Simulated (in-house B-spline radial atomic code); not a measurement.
# Fl⁴⁶⁺: RPA and G0W0 on different mean-field starts

Question: which mean-field start gives which removal energy for Fl⁴⁶⁺, before and after G0W0?

Method: RPA, second order, AC-SOSEX and G0W0 (contour deformation) on a scalar-relativistic mean field, all electrons; no spin-orbit coupling, Breit or QED terms, no two-electron picture change. Code: an in-house B-spline radial atomic code, version 1.

## (1) The atom as given

- element: flerovium (Z = 114)
- charge: +46
- electrons: 68
- configuration: [Xe] 4f14 (taken from the isoelectronic series)
- Hamiltonian: scalar-relativistic (spin-free one-electron X2C), finite nucleus
- starts: Hartree-Fock, PBE, PBEsol, ωB97X

The outer shells:

Fl46+
```
[Xe] core
4f [↑↓][↑↓][↑↓][↑↓][↑↓][↑↓][↑↓]
```

## (2) The run with the Hartree-Fock start

The run's settings:

```ini
Z = 114
electrons = 68.0
configuration = [Xe] 4f14
hamiltonian = x2c
method = hf
lmax = 9
rms_radius = 6.103572572549927
spin_polarised = False
box_radius = 2.23
intervals = 60
```

On the command line:

```console
python run_gw.py task.json out
```

One command runs all members of the session, one after another, from task.json.

Main fields of the result record, rounded:

```text
status: converged
energies [hartree]:
  mean_field: -48204.77581
  exx_total: -48204.77581
  exchange: -657.2897051
  rpa: -6.8540999
  rpa_summed: -6.6621325
  direct_second_order: -7.2464287
  second_order_exchange: 1.8727926
  sosex: 1.8287107
rpa_by_multipole [hartree]: [-1.50394, -2.27199, -1.07656, -0.76469, -0.4375, -0.284869, -0.167927, -0.0912901, -0.0419678, -0.0153441, -0.00494254, -0.000964955, -0.000139694]
polarisability [bohr^3: independent particles, RPA]: [0.0588048, 0.0444422]
gap [hartree]: 12.1412
levels [hartree]:
  - {"name": "5p", "occ": 1, "e": -75.68946, "sx": -4.217939, "vxc": -4.217939, "sc": -0.06938778, "z": 0.9945503, "qp": -75.76202, "tail": -0.003172845}
  - {"name": "4f", "occ": 1, "e": -101.8946, "sx": -8.466457, "vxc": -8.466457, "sc": 0.1348241, "z": 0.9776637, "qp": -101.7681, "tail": -0.008331614}
  - {"name": "4d", "occ": 1, "e": -123.6344, "sx": -9.468913, "vxc": -9.468913, "sc": 0.2461031, "z": 0.9760916, "qp": -123.3956, "tail": -0.007292789}
  - {"name": "5d", "occ": 0, "e": -63.54826, "sx": -2.01208, "vxc": -2.01208, "sc": -0.1099786, "z": 0.9946956, "qp": -63.66155, "tail": -0.003314516}
```

Run time: 4.5 s. Hardware: 1 thread, shared host.

In the record, exx_total is the Hartree-Fock functional on the start's orbitals, rpa_summed the RPA energy up to lmax and rpa the same with the tail beyond it, gap the smallest same-spin excitation energy of the start. For a level, e is the start's value, sx and sc the exchange and correlation self-energies, vxc the start's own term, z the quasi-particle weight, and qp = e + sx − vxc + sc + tail. Deeper levels of weight under 0.85 meet poles of the self-energy and are not shown.

The 5p level moves from -2059.62 to -2061.59 eV (weight 0.99).

The largest part of the RPA energy comes from multipole 1 (34 % of the sum).

## (3) The run with the PBE start

Changes to the settings of step 2:

```diff
@@ -4,3 +4,3 @@
 hamiltonian = x2c
-method = hf
+method = pbe,pbe
 lmax = 9
```

Results of the run:

```text
status: converged
energies [hartree]:
  mean_field: -48220.52253
  exx_total: -48204.6839
  exchange: -657.2673968
  rpa: -7.0679065
  rpa_summed: -6.8740232
  direct_second_order: -7.5062958
  second_order_exchange: 1.9298399
  sosex: 1.8802518
rpa_by_multipole [hartree]: [-1.55677, -2.3548, -1.10869, -0.787732, -0.447893, -0.290698, -0.170734, -0.0926273, -0.0424703, -0.0155035, -0.00498792, -0.000972147, -0.00014058]
polarisability [bohr^3: independent particles, RPA]: [0.0678257, 0.0493922]
gap [hartree]: 10.31424
levels [hartree]:
  - {"name": "5p", "occ": 1, "e": -74.79336, "sx": -4.244165, "vxc": -3.348014, "sc": -0.07044866, "z": 0.9934183, "qp": -75.76318, "tail": -0.003220628}
  - {"name": "4f", "occ": 1, "e": -99.90031, "sx": -8.463324, "vxc": -6.460145, "sc": 0.1687182, "z": 0.9918292, "qp": -101.7433, "tail": -0.008528621}
  - {"name": "4d", "occ": 1, "e": -120.7842, "sx": -9.453306, "vxc": -6.598111, "sc": 0.3125353, "z": 0.9739029, "qp": -123.3342, "tail": -0.007342894}
  - {"name": "5d", "occ": 0, "e": -64.47912, "sx": -2.058348, "vxc": -2.996173, "sc": -0.1209934, "z": 0.993437, "qp": -63.6657, "tail": -0.003409463}
```

It took 4.5 s on 1 thread, shared host.

The 5p level moves from -2035.23 to -2061.62 eV (weight 0.99).

## (4) The run with the PBEsol start

Changes to the settings of step 3:

```diff
@@ -4,3 +4,3 @@
 hamiltonian = x2c
-method = pbe,pbe
+method = pbesol
 lmax = 9
```

Results of the run:

```text
status: converged
energies [hartree]:
  mean_field: -48207.23574
  exx_total: -48204.69362
  exchange: -657.1270421
  rpa: -7.0685215
  rpa_summed: -6.8746499
  direct_second_order: -7.5072162
  second_order_exchange: 1.9298345
  sosex: 1.8802157
rpa_by_multipole [hartree]: [-1.5572, -2.35486, -1.10876, -0.787779, -0.447915, -0.290702, -0.170731, -0.0926229, -0.0424691, -0.0155028, -0.00498755, -0.000971968, -0.000140546]
polarisability [bohr^3: independent particles, RPA]: [0.0677943, 0.0493624]
gap [hartree]: 10.31327
levels [hartree]:
  - {"name": "5p", "occ": 1, "e": -74.79702, "sx": -4.246089, "vxc": -3.351693, "sc": -0.07047082, "z": 0.9934158, "qp": -75.76511, "tail": -0.003222306}
  - {"name": "4f", "occ": 1, "e": -99.89587, "sx": -8.463019, "vxc": -6.450039, "sc": 0.1687927, "z": 0.9918296, "qp": -101.7486, "tail": -0.008527622}
  - {"name": "4d", "occ": 1, "e": -120.768, "sx": -9.451792, "vxc": -6.57522, "sc": 0.3121965, "z": 0.9727452, "qp": -123.3398, "tail": -0.007338066}
  - {"name": "5d", "occ": 0, "e": -64.48375, "sx": -2.060735, "vxc": -3.002336, "sc": -0.1211078, "z": 0.9934319, "qp": -63.66667, "tail": -0.003412957}
```

Wall time 4.4 s (1 thread, shared host).

Highest level 5p: -2035.33 eV in the start, -2061.67 eV after G0W0, weight 0.99.

## (5) The run with the ωB97X start

Changes to the settings of step 4:

```diff
@@ -4,3 +4,3 @@
 hamiltonian = x2c
-method = pbesol
+method = wb97x
 lmax = 9
```

Results of the run:

```text
status: converged
energies [hartree]:
  mean_field: -48222.37899
  exx_total: -48204.69206
  exchange: -657.3070981
  rpa: -7.0194544
  rpa_summed: -6.8259338
  direct_second_order: -7.4458417
  second_order_exchange: 1.9164228
  sosex: 1.8683509
rpa_by_multipole [hartree]: [-1.54596, -2.3343, -1.10149, -0.782469, -0.445715, -0.289515, -0.17018, -0.0923647, -0.0423765, -0.0154733, -0.0049796, -0.000970646, -0.000140382]
polarisability [bohr^3: independent particles, RPA]: [0.0643997, 0.0474529]
gap [hartree]: 10.90213
levels [hartree]:
  - {"name": "5p", "occ": 1, "e": -75.08334, "sx": -4.245514, "vxc": -3.645576, "sc": -0.0704719, "z": 0.9937875, "qp": -75.75697, "tail": -0.003217149}
  - {"name": "4f", "occ": 1, "e": -100.3702, "sx": -8.464507, "vxc": -6.943908, "sc": 0.1608096, "z": 0.9918614, "qp": -101.7385, "tail": -0.008514292}
  - {"name": "4d", "occ": 1, "e": -121.3833, "sx": -9.45581, "vxc": -7.211424, "sc": 0.301576, "z": 0.9785117, "qp": -123.3335, "tail": -0.007364078}
  - {"name": "5d", "occ": 0, "e": -64.18121, "sx": -2.059142, "vxc": -2.706679, "sc": -0.1182603, "z": 0.9938367, "qp": -63.65534, "tail": -0.003406923}
```

Wall time 4.8 s (1 thread, shared host).

The 5p level moves from -2043.12 to -2061.45 eV (weight 0.99).

## (6) The members side by side

```tsv
start	level	mean field (eV)	G0W0 (eV)	weight	RPA (hartree)	RPA+SOSEX (hartree)	α, direct RPA (bohr³)	time
Hartree-Fock	5p	-2059.62	-2061.59	0.995	-6.85410	-5.02539	0.04444	4.5 s
PBE	5p	-2035.23	-2061.62	0.993	-7.06791	-5.18765	0.04939	4.5 s
PBEsol	5p	-2035.33	-2061.67	0.993	-7.06852	-5.18831	0.04936	4.4 s
ωB97X	5p	-2043.12	-2061.45	0.994	-7.01945	-5.15110	0.04745	4.8 s
```

Times are single runs on a shared host.

## (7) Outcome

| quantity | value |
| --- | --- |
| highest level, mean field (range over the runs) | -2059.62 to -2035.23 eV |
| highest level, G0W0 (range over the runs) | -2061.67 to -2061.45 eV |
| RPA correlation energy | -7.069 to -6.854 hartree |
| RPA+SOSEX | -5.1883 to -5.0254 hartree |

The starts spread the highest level over 24.4 eV; after G0W0 0.22 eV remain, 0.91 % of that. Starts without exact exchange bind the level too weakly, through self-interaction, and G0W0 pulls it down by 26 eV. The RPA energy is largest in size on PBEsol and smallest on Hartree-Fock, 3.0 % apart; over the runs it loosely follows the gap of the start, as smaller excitation energies give more correlation. Spin-orbit coupling, which splits the 5p shell strongly in so heavy an element, is left out.
